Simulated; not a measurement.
# TaV2: one candidate structure, part 3 of 3

Where does TaV2 go from the start given, Ti2Pd type (I4/mmm, No. 139)?

DFT PBE, scalar-relativistic, plane waves, PAW. Earlier steps stand in the parts before.

### 4 Relaxing cell and atoms

Input file input.yaml:

```yaml
crystal:
  lattice:
    - [-1.5507566546, 1.5507566546, 4.7105815517]
    - [1.5507566546, -1.5507566546, 4.7105815517]
    - [1.5507566546, 1.5507566546, -4.7105815517]
  atoms:
    - { symbol: Ta, position: [0.0, 0.0, 0.0] }
    - { symbol: V, position: [0.3228390709, 0.3228390709, 0.0] }
    - { symbol: V, position: [0.6771609291, 0.6771609291, 0.0] }
basis:
  ecutwfc: 420
kpoints:
  mp_grid: { grid: [20, 20, 20] }
hamiltonian:
  xc: pbe
scf:
  occupations: { method: gaussian, width: 0.1 }
output:
  forces: true
  stress: true
  eigenvalues: true
relax:
  adjacent_minimum: "off"
  f_tol: 0.01
  max_steps: 80
  cell: { stress_tol: 0.05 }
```

Started as:

```console
$ dft run input.yaml --threads 1 --pin off --max-ram 2560MiB --backend cpu --events-out ev --progress --plain --runs-dir out
```

Log:

```text
Warning: RAYON_NUM_THREADS=1 ignored (pool sized by the plan → 1); use --threads N
basis.fft_grid_basis auto: the FFT boxes are laid along the combinations [[1, 0, 1], [0, 1, 1], [0, 0, 1]] of the cell's own vectors, 3.102, 3.102 and 5.196 Å long. The dense box has 24×24×36 points. Along the cell's own vectors, as sized, it would have 36×36×36, 2.25 times as many. Of the 16 symmetry operations that the crystal satisfies within crystal.symmetry.tolerance (time reversal apart; of a slab, those that keep its plane) the dense box along the cell's own vectors carries 16, and the one as laid loses 12 of those. basis.fft_grid_basis: typed keeps the cell's own vectors: state it where this run's energies or levels are differenced outside the engine with another run's, or held beside a run that keeps those vectors.
Engine: dft, aarch64-unknown-linux-gnu
Pseudopotentials: kind: paw
Pseudopotential: Ta, paw, valence charge 13, recommended cutoff 420 eV (normal), Ta.paw
Pseudopotential: V, paw, valence charge 13, recommended cutoff 420 eV (normal), V.paw
Functional definition: PBE
  parameter kappa = 0.804
  parameter beta = 0.06672455060314922
  exchange = pbe_x(kappa = kappa, mu = beta*pi^2/3)
  correlation = pbe_c(beta = beta)
Crystal: 3 atoms, lattice volume = 45.313 Å³
Basis set: ecut = 420 eV, 899 PW (Γ), FFT grids on a1+a3, a2+a3, a3, exchange–correlation on 48×48×72 points (8 copies of the dense FFT grid, shifted against one another)
Bands: 24, of which v1, the nominal top of the filled ones, is band 20 counted from 1 (19 counted from 0)
Symmetry: 16 space group operations
Space group: I4/mmm (ITA 139), of the structure as read, at distance tolerance 3.6e-5 Å
k-points: 641 of 8000
Non-local potential: Ta, projectors of the file, l = 0: 3, l = 1: 2, l = 2: 2, l = 3: 1
Non-local potential: V, projectors of the file, l = 0: 3, l = 1: 2, l = 2: 3, l = 3: 1
PAW form: soft (Blöchl's): semilocal exchange-correlation on the pseudo side does not see the compensation charge
PAW one-centre angular grid: Ta, 590 points (default); XC on 64 Gauss nodes
PAW one-centre angular grid: V, 590 points (default); XC on 64 Gauss nodes
Initial density: superposition of atomic densities (neutral atoms: chi_scale 0, normalization atom), corrected by the library's trained network
Initial wavefunctions: pseudopotential atomic-orbital guess
Functional: x = pbe(κ = 0.804, μ = 0.2195149727645171), c = pbe(β = 0.06672455060314922)
SCF iter   1: F=—  HF=-15757.048002 eV  |F-HF|=—  |Δ(HF+E_count)|=         —  Δρ=1.39e-2  dr2=2.20e-1  ethr=1.77e-3  ⟨swp⟩=4.1  Hψ=54762  notcnv=0
preconditioner: auto → Kerker (q_TF=auto, 2.661 Å⁻¹)  [metal: Δε(μ)=0.002 eV  Ē_g=3.355 eV  σ=0.100 eV  W_gap=0.01  n_scr=10 (ndim 8)  ℏωp=21.4 eV  f_vac=0.000  D(μ)=4.55/eV (n_scr^D=54)]
SCF iter   2: F=—  HF=-15757.031036 eV  |F-HF|=—  |Δ(HF+E_count)|=   1.70e-2  Δρ=4.25e-3  dr2=2.77e-2  ethr=5.65e-4  ⟨swp⟩=2.0  Hψ=22729  notcnv=0  defer=41
SCF iter   3: F=—  HF=-15757.027865 eV  |F-HF|=—  |Δ(HF+E_count)|=   3.17e-3  Δρ=1.20e-3  dr2=1.50e-3  ethr=7.10e-5  ⟨swp⟩=1.9  Hψ=17064  notcnv=0  defer=41
SCF iter   4: F=—  HF=-15757.027588 eV  |F-HF|=—  |Δ(HF+E_count)|=   2.78e-4  Δρ=3.80e-4  dr2=8.91e-5  ethr=3.86e-6  ⟨swp⟩=2.0  Hψ=19497  notcnv=0  defer=41
SCF iter   5: F=—  HF=-15757.027563 eV  |F-HF|=—  |Δ(HF+E_count)|=   2.49e-5  Δρ=7.75e-5  dr2=3.08e-6  ethr=2.28e-7  ⟨swp⟩=2.0  Hψ=19821  notcnv=0  defer=41
SCF iter   6: F=-15757.027563 eV  HF=-15757.027563 eV  |F-HF|=3.49e-8  |Δ(HF+E_count)|=   1.36e-7  Δρ=1.30e-5  dr2=6.10e-8  ethr=2.56e-10  ⟨swp⟩=4.0  Hψ=63560  notcnv=0
the search or the solves at the SCF's close seem to have found levels that the self-consistency loop had missed (the run counts 1). By its estimate they hold under 1e-12 electrons; where the run keeps them, the occupations were computed again with them
SCF 1 converged in 6 iterations: F = -15757.027563 eV  dr2 = 6.10e-8
relax step   1: F+E_penalty+E_count = -15757.02756262 eV  Δ(F+E_penalty+E_count) = +0.000e0 eV  max|allowed force component| = 4.911e-2 eV/Å  Δτ_max = 0.0000 Å  P = -0.010 GPa  Ω = 45.313 Å³  (6 SCF iters, dr2 threshold 1.00e-7 eV, accepted)
Crystal: 3 atoms, lattice volume = 45.359 Å³
Initial density: handed on by an earlier stage of this run
Initial wavefunctions: those handed on with the density
iter 1 solved again at ethr=4.27e-6 eV; its pass at ethr=3.10e-3 eV (dr2=1.67e-3 eV) is discarded
SCF iter   1: F=—  HF=-15757.028243 eV  |F-HF|=—  |Δ(HF+E_count)|=         —  Δρ=1.25e-3  dr2=1.61e-3  ethr=4.27e-6  ⟨swp⟩=2.0  Hψ=79468  notcnv=0
preconditioner: auto → Kerker (q_TF=auto, 2.660 Å⁻¹)  [metal: Δε(μ)=0.000 eV  Ē_g=3.383 eV  σ=0.100 eV  W_gap=0.00  n_scr=12 (ndim 8)  ℏωp=21.4 eV  f_vac=0.000  D(μ)=4.60/eV (n_scr^D=62)]
SCF iter   2: F=—  HF=-15757.028118 eV  |F-HF|=—  |Δ(HF+E_count)|=   1.25e-4  Δρ=5.09e-4  dr2=2.44e-4  ethr=4.13e-6  ⟨swp⟩=1.3  Hψ=15656  notcnv=0
SCF iter   3: F=—  HF=-15757.028081 eV  |F-HF|=—  |Δ(HF+E_count)|=   3.62e-5  Δρ=1.62e-4  dr2=2.40e-5  ethr=6.26e-7  ⟨swp⟩=1.3  Hψ=15724  notcnv=0
SCF iter   4: F=—  HF=-15757.028077 eV  |F-HF|=—  |Δ(HF+E_count)|=   3.96e-6  Δρ=5.55e-5  dr2=1.51e-6  ethr=6.16e-8  ⟨swp⟩=2.0  Hψ=18235  notcnv=0
iter 5 did not close the SCF: its close was put off for the readings that it lacked (scf_convergence_deferred on its scf_iter line)
SCF iter   5: F=-15757.028077 eV  HF=-15757.028077 eV  |F-HF|=2.36e-8  |Δ(HF+E_count)|=   3.18e-7  Δρ=1.11e-5  dr2=5.00e-8  ethr=3.86e-9  ⟨swp⟩=2.0  Hψ=19789  notcnv=0
SCF iter   6: F=-15757.028077 eV  HF=-15757.028077 eV  |F-HF|=6.52e-9  |Δ(HF+E_count)|=   6.07e-9  Δρ=3.50e-6  dr2=7.82e-9  ethr=1.28e-10  ⟨swp⟩=1.8  Hψ=46844  notcnv=0
SCF 2 converged in 6 iterations: F = -15757.028077 eV  dr2 = 7.82e-9
relax step   2: F+E_penalty+E_count = -15757.02807698 eV  Δ(F+E_penalty+E_count) = -5.144e-4 eV  max|allowed force component| = 2.890e-2 eV/Å  Δτ_max = 0.0037 Å  P = -0.212 GPa  Ω = 45.359 Å³  energy of the carried Pulay correction = -2.193e-5 eV  (6 SCF iters, dr2 threshold 3.00e-7 eV, accepted)
Crystal: 3 atoms, lattice volume = 45.226 Å³
iter 1 solved again at ethr=6.93e-6 eV; its pass at ethr=3.10e-3 eV (dr2=2.70e-3 eV) is discarded
SCF iter   1: F=—  HF=-15757.028423 eV  |F-HF|=—  |Δ(HF+E_count)|=         —  Δρ=1.40e-3  dr2=2.66e-3  ethr=6.93e-6  ⟨swp⟩=1.0  Hψ=69771  notcnv=0
preconditioner: auto → Kerker (q_TF=auto, 2.662 Å⁻¹)  [metal: Δε(μ)=0.001 eV  Ē_g=3.395 eV  σ=0.100 eV  W_gap=0.01  n_scr=12 (ndim 8)  ℏωp=21.4 eV  f_vac=0.000  D(μ)=4.51/eV (n_scr^D=54)]
SCF iter   2: F=—  HF=-15757.028214 eV  |F-HF|=—  |Δ(HF+E_count)|=   2.09e-4  Δρ=5.57e-4  dr2=5.11e-4  ethr=6.82e-6  ⟨swp⟩=1.1  Hψ=15449  notcnv=0
SCF iter   3: F=—  HF=-15757.028147 eV  |F-HF|=—  |Δ(HF+E_count)|=   6.66e-5  Δρ=1.12e-4  dr2=1.62e-5  ethr=1.31e-6  ⟨swp⟩=1.9  Hψ=17068  notcnv=0
SCF iter   4: F=—  HF=-15757.028139 eV  |F-HF|=—  |Δ(HF+E_count)|=   8.11e-6  Δρ=3.54e-5  dr2=7.37e-7  ethr=4.17e-8  ⟨swp⟩=2.0  Hψ=19543  notcnv=0
iter 5 did not close the SCF: its close was put off for the readings that it lacked (scf_convergence_deferred on its scf_iter line)
SCF iter   5: F=-15757.028139 eV  HF=-15757.028139 eV  |F-HF|=1.38e-8  |Δ(HF+E_count)|=   1.67e-7  Δρ=7.19e-6  dr2=2.57e-8  ethr=1.89e-9  ⟨swp⟩=2.0  Hψ=20014  notcnv=0
SCF iter   6: F=-15757.028139 eV  HF=-15757.028139 eV  |F-HF|=5.89e-10  |Δ(HF+E_count)|=   2.04e-9  Δρ=1.75e-6  dr2=1.16e-9  ethr=6.60e-11  ⟨swp⟩=2.1  Hψ=47219  notcnv=0
SCF 3 converged in 6 iterations: F = -15757.028139 eV  dr2 = 1.16e-9
relax step   3: F+E_penalty+E_count = -15757.02813877 eV  Δ(F+E_penalty+E_count) = -6.179e-5 eV  max|allowed force component| = 1.637e-2 eV/Å  Δτ_max = 0.0040 Å  P = +0.336 GPa  Ω = 45.226 Å³  energy of the carried Pulay correction = +4.093e-5 eV  (6 SCF iters, dr2 threshold 2.02e-7 eV, rejected (line search))
Crystal: 3 atoms, lattice volume = 45.319 Å³
iter 1 solved again at ethr=1.65e-6 eV; its pass at ethr=3.10e-3 eV (dr2=6.44e-4 eV) is discarded
SCF iter   1: F=—  HF=-15757.028270 eV  |F-HF|=—  |Δ(HF+E_count)|=         —  Δρ=6.71e-4  dr2=6.26e-4  ethr=1.65e-6  ⟨swp⟩=1.0  Hψ=69799  notcnv=0
preconditioner: auto → Kerker (q_TF=auto, 2.661 Å⁻¹)  [metal: Δε(μ)=0.002 eV  Ē_g=3.390 eV  σ=0.100 eV  W_gap=0.01  n_scr=12 (ndim 8)  ℏωp=21.4 eV  f_vac=0.000  D(μ)=4.58/eV (n_scr^D=62)]
SCF iter   2: F=—  HF=-15757.028226 eV  |F-HF|=—  |Δ(HF+E_count)|=   4.41e-5  Δρ=2.76e-4  dr2=1.26e-4  ethr=1.61e-6  ⟨swp⟩=1.1  Hψ=15435  notcnv=0
SCF iter   3: F=—  HF=-15757.028208 eV  |F-HF|=—  |Δ(HF+E_count)|=   1.79e-5  Δρ=5.55e-5  dr2=3.94e-6  ethr=3.24e-7  ⟨swp⟩=1.9  Hψ=17193  notcnv=0
SCF iter   4: F=—  HF=-15757.028201 eV  |F-HF|=—  |Δ(HF+E_count)|=   6.60e-6  Δρ=1.74e-5  dr2=1.79e-7  ethr=1.01e-8  ⟨swp⟩=2.0  Hψ=19591  notcnv=0
SCF iter   5: F=—  HF=-15757.028201 eV  |F-HF|=—  |Δ(HF+E_count)|=   3.95e-8  Δρ=3.40e-6  dr2=5.39e-9  ethr=4.59e-10  ⟨swp⟩=2.0  Hψ=20028  notcnv=0
SCF iter   6: F=—  HF=-15757.028201 eV  |F-HF|=—  |Δ(HF+E_count)|=  4.75e-10  Δρ=8.55e-7  dr2=2.84e-10  ethr=1.38e-11  ⟨swp⟩=2.1  Hψ=20338  notcnv=0
SCF iter   7: F=—  HF=-15757.028201 eV  |F-HF|=—  |Δ(HF+E_count)|=  7.09e-11  Δρ=2.43e-7  dr2=3.36e-11  ethr=1.00e-12  ⟨swp⟩=6.0  Hψ=69261  notcnv=0
SCF iter   8: F=-15757.028201 eV  HF=-15757.028201 eV  |F-HF|=7.28e-12  |Δ(HF+E_count)|=  1.09e-11  Δρ=4.89e-8  dr2=1.17e-12  ethr=1.00e-12  ⟨swp⟩=5.0  Hψ=58512  notcnv=0
the search or the solves at the SCF's close seem to have found levels that the self-consistency loop had missed (the run counts 1). By its estimate they hold under 1e-12 electrons; where the run keeps them, the occupations were computed again with them
SCF 4 converged in 8 iterations: F = -15757.028201 eV  dr2 = 1.17e-12
relax step   4: F+E_penalty+E_count = -15757.02820101 eV  Δ(F+E_penalty+E_count) = -1.240e-4 eV  max|allowed force component| = 5.101e-3 eV/Å  Δτ_max = 0.0021 Å  P = -0.047 GPa  Ω = 45.319 Å³  energy of the carried Pulay correction = -2.940e-6 eV  (8 SCF iters, accepted)
Crystal: 3 atoms, lattice volume = 45.307 Å³
iter 1 solved again at ethr=8.37e-8 eV; its pass at ethr=3.10e-3 eV (dr2=3.26e-5 eV) is discarded
SCF iter   1: F=—  HF=-15757.028217 eV  |F-HF|=—  |Δ(HF+E_count)|=         —  Δρ=1.55e-4  dr2=3.21e-5  ethr=8.37e-8  ⟨swp⟩=1.0  Hψ=69794  notcnv=0
preconditioner: auto → Kerker (q_TF=auto, 2.661 Å⁻¹)  [metal: Δε(μ)=0.000 eV  Ē_g=3.390 eV  σ=0.100 eV  W_gap=0.00  n_scr=12 (ndim 8)  ℏωp=21.4 eV  f_vac=0.000  D(μ)=4.56/eV (n_scr^D=54)]
SCF iter   2: F=—  HF=-15757.028216 eV  |F-HF|=—  |Δ(HF+E_count)|=   7.04e-7  Δρ=6.04e-5  dr2=6.00e-6  ethr=8.24e-8  ⟨swp⟩=1.1  Hψ=15461  notcnv=0
SCF iter   3: F=—  HF=-15757.028211 eV  |F-HF|=—  |Δ(HF+E_count)|=   5.25e-6  Δρ=1.23e-5  dr2=1.97e-7  ethr=1.54e-8  ⟨swp⟩=1.9  Hψ=17048  notcnv=0
SCF iter   4: F=—  HF=-15757.028211 eV  |F-HF|=—  |Δ(HF+E_count)|=   3.77e-8  Δρ=3.82e-6  dr2=8.59e-9  ethr=5.04e-10  ⟨swp⟩=2.0  Hψ=19527  notcnv=0
iter 5 did not close the SCF: its close was put off for the readings that it lacked (scf_convergence_deferred on its scf_iter line)
SCF iter   5: F=-15757.028211 eV  HF=-15757.028211 eV  |F-HF|=1.56e-10  |Δ(HF+E_count)|=   1.98e-9  Δρ=7.82e-7  dr2=3.02e-10  ethr=2.20e-11  ⟨swp⟩=2.0  Hψ=20032  notcnv=0
SCF iter   6: F=-15757.028211 eV  HF=-15757.028211 eV  |F-HF|=7.28e-12  |Δ(HF+E_count)|=  1.46e-11  Δρ=1.87e-7  dr2=1.33e-11  ethr=1.00e-12  ⟨swp⟩=1.8  Hψ=40747  notcnv=0
SCF 5 converged in 6 iterations: F = -15757.028211 eV  dr2 = 1.33e-11
relax step   5: F+E_penalty+E_count = -15757.02821071 eV  Δ(F+E_penalty+E_count) = -9.700e-6 eV  max|allowed force component| = 9.585e-5 eV/Å  Δτ_max = 0.0004 Å  P = +0.003 GPa  Ω = 45.307 Å³  energy of the carried Pulay correction = +2.775e-6 eV  (6 SCF iters, dr2 threshold 8.38e-9 eV, accepted)
Initial wavefunctions: pseudopotential atomic-orbital guess (no wavefunctions were taken with the density)
iter 1 solved again at ethr=2.71e-8 eV; its pass at ethr=3.10e-3 eV (dr2=1.06e-5 eV) is discarded
SCF iter   1: F=—  HF=-15757.028206 eV  |F-HF|=—  |Δ(HF+E_count)|=         —  Δρ=7.75e-5  dr2=5.86e-8  ethr=2.71e-8  ⟨swp⟩=4.4  Hψ=103994  notcnv=0
preconditioner: auto → Kerker (q_TF=auto, 2.661 Å⁻¹)  [metal: Δε(μ)=0.002 eV  Ē_g=3.390 eV  σ=0.100 eV  W_gap=0.01  n_scr=12 (ndim 8)  ℏωp=21.4 eV  f_vac=0.000  D(μ)=4.56/eV (n_scr^D=54)]
SCF iter   2: F=—  HF=-15757.028209 eV  |F-HF|=—  |Δ(HF+E_count)|=   2.76e-6  Δρ=3.94e-5  dr2=1.52e-8  ethr=1.50e-10  ⟨swp⟩=1.7  Hψ=18903  notcnv=0
SCF iter   3: F=—  HF=-15757.028210 eV  |F-HF|=—  |Δ(HF+E_count)|=   1.14e-6  Δρ=3.56e-7  dr2=5.27e-11  ethr=3.90e-11  ⟨swp⟩=1.0  Hψ=15384  notcnv=0
iter 4 did not close the SCF: its close was put off for the readings that it lacked (scf_convergence_deferred on its scf_iter line)
SCF iter   4: F=-15757.028210 eV  HF=-15757.028210 eV  |F-HF|=1.82e-12  |Δ(HF+E_count)|=  1.82e-11  Δρ=1.42e-7  dr2=6.10e-12  ethr=1.00e-12  ⟨swp⟩=1.0  Hψ=15390  notcnv=0
iter 5 did not close the SCF: its close was put off for the readings that it lacked (scf_convergence_deferred on its scf_iter line)
SCF iter   5: F=-15757.028210 eV  HF=-15757.028210 eV  |F-HF|=1.09e-11  |Δ(HF+E_count)|=  5.46e-12  Δρ=3.65e-8  dr2=6.73e-13  ethr=1.00e-12  ⟨swp⟩=1.0  Hψ=15384  notcnv=0
iter 6 did not close the SCF: its close was put off for the readings that it lacked (scf_convergence_deferred on its scf_iter line)
SCF iter   6: F=-15757.028210 eV  HF=-15757.028210 eV  |F-HF|=1.82e-12  |Δ(HF+E_count)|=    0.00e0  Δρ=7.32e-9  dr2=2.30e-14  ethr=1.00e-12  ⟨swp⟩=1.0  Hψ=15384  notcnv=0
iter 7 did not close the SCF: its close was put off for the readings that it lacked (scf_convergence_deferred on its scf_iter line)
SCF iter   7: F=-15757.028210 eV  HF=-15757.028210 eV  |F-HF|=7.28e-12  |Δ(HF+E_count)|=  9.09e-12  Δρ=1.79e-9  dr2=1.49e-15  ethr=1.00e-12  ⟨swp⟩=1.0  Hψ=15384  notcnv=0
SCF iter   8: F=-15757.028210 eV  HF=-15757.028210 eV  |F-HF|=1.09e-11  |Δ(HF+E_count)|=  1.09e-11  Δρ=3.90e-10  dr2=8.66e-17  ethr=1.00e-12  ⟨swp⟩=2.0  Hψ=38112  notcnv=0
SCF 6 converged in 8 iterations: F = -15757.028210 eV  dr2 = 8.66e-17
relax step   6: F+E_penalty+E_count = -15757.02821032 eV  Δ(F+E_penalty+E_count) = +3.930e-7 eV  max|allowed force component| = 1.189e-4 eV/Å  Δτ_max = 0.0000 Å  P = +0.003 GPa  Ω = 45.307 Å³  stress off target by 4.60e-3 GPa  SCF on the basis re-selected at this cell (its energy is not comparable with the rows above)  (8 SCF iters)
basis re-selected at this cell: Δ(F+E_penalty+E_count) = +3.930e-7 eV, ΔP = +0.001 GPa vs the last step (what re-selecting the basis moved, of the pressure what is left beyond the Pulay correction that the steps carried, after the strain that the cell walked since its last selection, with what the two solves' SCF thresholds leave and, on support functions, any second-order correction that the steps lacked; it is no measure of the basis error at this ecutwfc). This SCF's stress stands 4.60e-3 GPa from its target on what of the cell is left free (relax.cell.stress_tol is 5.00e-2 GPa) and its largest allowed force component is 1.19e-4 eV/Å (relax.f_tol is 1.00e-2 eV/Å): within both
SCF converged after 8 iterations
Free energy (F): -15757.028210 eV
Harris-Foulkes:  -15757.028210 eV  (|F-HF|=1.09e-11)
Internal energy: -15757.005387 eV  (E = F + TS)
E sigma→0 (E₀):  -15757.016799 eV
Entropy (-TS):   -0.022823 eV (-7.608 meV/atom)
Fermi energy:    17.294213 eV
--- Per-component energies (eV) ---
  E_band       = -391.802856
  E_kinetic    = 1038.488184
  E_local      = -2417.067637  (includes V_loc(G=0)·N_el)
  E_nonlocal   = -76.188751
  E_hartree    = 1053.190608
  E_xc         = -479.330065
  E_vxc        = -534.760834  (∫ρ·V_xc dr)
  E_paw        = -10622.192790  (= ΣΔE_a)
  E_vpaw       = -508.655665  (= ΣTr[D̂ρ^β])
  E_aug_tail   = 0.000631  (compensation charges beyond the density's cutoff)
  E_ewald      = -4253.905568
  E_smearing   = -0.022823  (= −TS)
  E_closure    = 0.000000  (closes the sum)
  Σ components = -15757.028210   (vs F -15757.028210, Δ=0.00e0)
--- Forces (eV/Å), atoms counted from 1 ---
  atom   1  Ta    -0.00000000     0.00000000     0.00000000
  atom   2  V     -0.00000000     0.00000000    -0.00011888
  atom   3  V      0.00000000     0.00000000     0.00011888
  max |Σ_I F_I| component: 3.47e-18 eV/Å
--- Stress (GPa, compression-positive) ---
        0.002552       0.000000       0.000000
        0.000000       0.002552       0.000000
       -0.000000       0.000000       0.004604
  P = ⅓ Tr σ = 0.0032 GPa (0.032 kbar)
--- Band table (eV; the first three rows and the last of 641) ---
  k-point 0: bands = ["-49.8523", "-46.3163", "-46.1382", "-20.2515", "-20.2026", "-20.2026", "-20.0089", "-19.8515", "-19.8515", "-16.3603", "-16.2134", "-16.2134", "10.0756", "14.2082", "15.0571", "15.3139", "15.3246", "17.7180", "17.7427", "17.7427", "18.8888", "18.8888", "19.8904", "19.9260"]
  k-point 1: bands = ["-49.8513", "-46.3137", "-46.1399", "-20.2559", "-20.2106", "-20.2072", "-19.9951", "-19.8569", "-19.8526", "-16.3586", "-16.2231", "-16.2219", "10.1846", "14.2838", "15.1011", "15.3407", "15.3439", "17.6876", "17.6963", "17.8104", "18.6917", "18.9342", "19.1742", "19.8956"]
  k-point 2: bands = ["-49.8484", "-46.3063", "-46.1447", "-20.2674", "-20.2260", "-20.2203", "-19.9629", "-19.8740", "-19.8559", "-16.3535", "-16.2504", "-16.2465", "10.5036", "14.5045", "15.2297", "15.3902", "15.4241", "17.5553", "17.5604", "17.9230", "18.2584", "18.4152", "19.0691", "19.7506"]
  k-point 640: bands = ["-49.8518", "-46.3173", "-46.1381", "-20.2311", "-20.2131", "-20.2131", "-20.0069", "-19.8408", "-19.8408", "-16.3928", "-16.2127", "-16.2127", "11.5443", "12.7872", "14.0102", "14.0610", "17.7177", "17.7177", "17.7627", "17.8339", "17.8339", "18.0418", "18.3801", "19.3957"]
--- Relaxed structure (5 steps of the walk, 4 accepted, 1 SCFs on fresh bases) ---
  F+E_penalty+E_count = -15757.02821032 eV   max|allowed force component| = 1.189e-4 eV/Å   (the final SCF, on the basis selected at the relaxed cell)
  cell:  # Å, volume = 45.3070 Å³
    - [-1.547475087438725, 1.547475087438725, 4.729966869580437]
    - [1.547475087438725, -1.547475087438725, 4.729966869580437]
    - [1.547475087438725, 1.547475087438725, -4.729966869580437]
  atoms:
    - { symbol: Ta, position: [1.5344208361339545e-20, 1.5344208361339548e-20, 4.0427382244589685e-36] }
    - { symbol: V, position: [0.3221803549599423, 0.3221803549599423, -2.2102729391546663e-35] }
    - { symbol: V, position: [0.6778196450400578, 0.6778196450400578, -3.975226905227851e-35] }
```

It took 3.8 min on 1 thread of Arm Neoverse V1, shared host; peak memory 0.81 GiB.

Step by step:

```
step  E - E(step 1) (eV/cell)  largest force component (eV/Å)  pressure (GPa)  volume (Å³)
   1                   0.0000                          0.0491           -0.01        45.31
   2                  -0.0005                          0.0289           -0.21        45.36
   3                  -0.0006                          0.0164            0.34        45.23
   4                  -0.0006                          0.0051           -0.05        45.32
   5                  -0.0006                          0.0001            0.00        45.31
   6                  -0.0006                          0.0001            0.00        45.31
```

Step 1 is the start. Step 6 repeats the geometry before it on a plane-wave basis chosen anew for that cell, so its energy need not be comparable with the rows above. Step 3 was tried and not accepted.

Lengths and angles in the start's conventional setting:

|  | before | after | change |
| --- | --- | --- | --- |
| a (Å) | 3.102 | 3.095 | -0.2 % |
| b (Å) | 3.102 | 3.095 | -0.2 % |
| c (Å) | 9.421 | 9.460 | +0.4 % |
| volume (Å³/atom) | 15.10 | 15.10 | 0.0 % |
| shortest distance (Å) | 2.587 | 2.580 | -0.3 % |
| space group (0.01 Å) | I4/mmm | I4/mmm | same |

Forces and stress were held to the start's 16 operations: a distortion of lower symmetry was not tested.

### 5 Results

What follows sums up all 3 parts. Changes of volume or cell count from the first structure of part 1.

Formation energies count from the elements, computed with the same settings in runs not shown here.

| quantity | value |
| --- | --- |
| cell (conventional) | a = 3.095 Å, b = 3.095 Å, c = 9.460 Å, α = 90.00°, β = 90.00°, γ = 90.00° |
| space group | I4/mmm (No. 139) |
| volume | 15.10 Å³/atom |
| gap on the mesh | none (metal) |
| formation energy from the elements | +0.019 eV/atom |

The space group stayed I4/mmm, and from the first guess the volume went from 16.02 to 15.10 Å³/atom. The formation energy of +0.02 eV/atom is positive, so the elements lie lower than this structure; another structure of the compound can lie lower. The runs treat Ta without spin-orbit coupling.
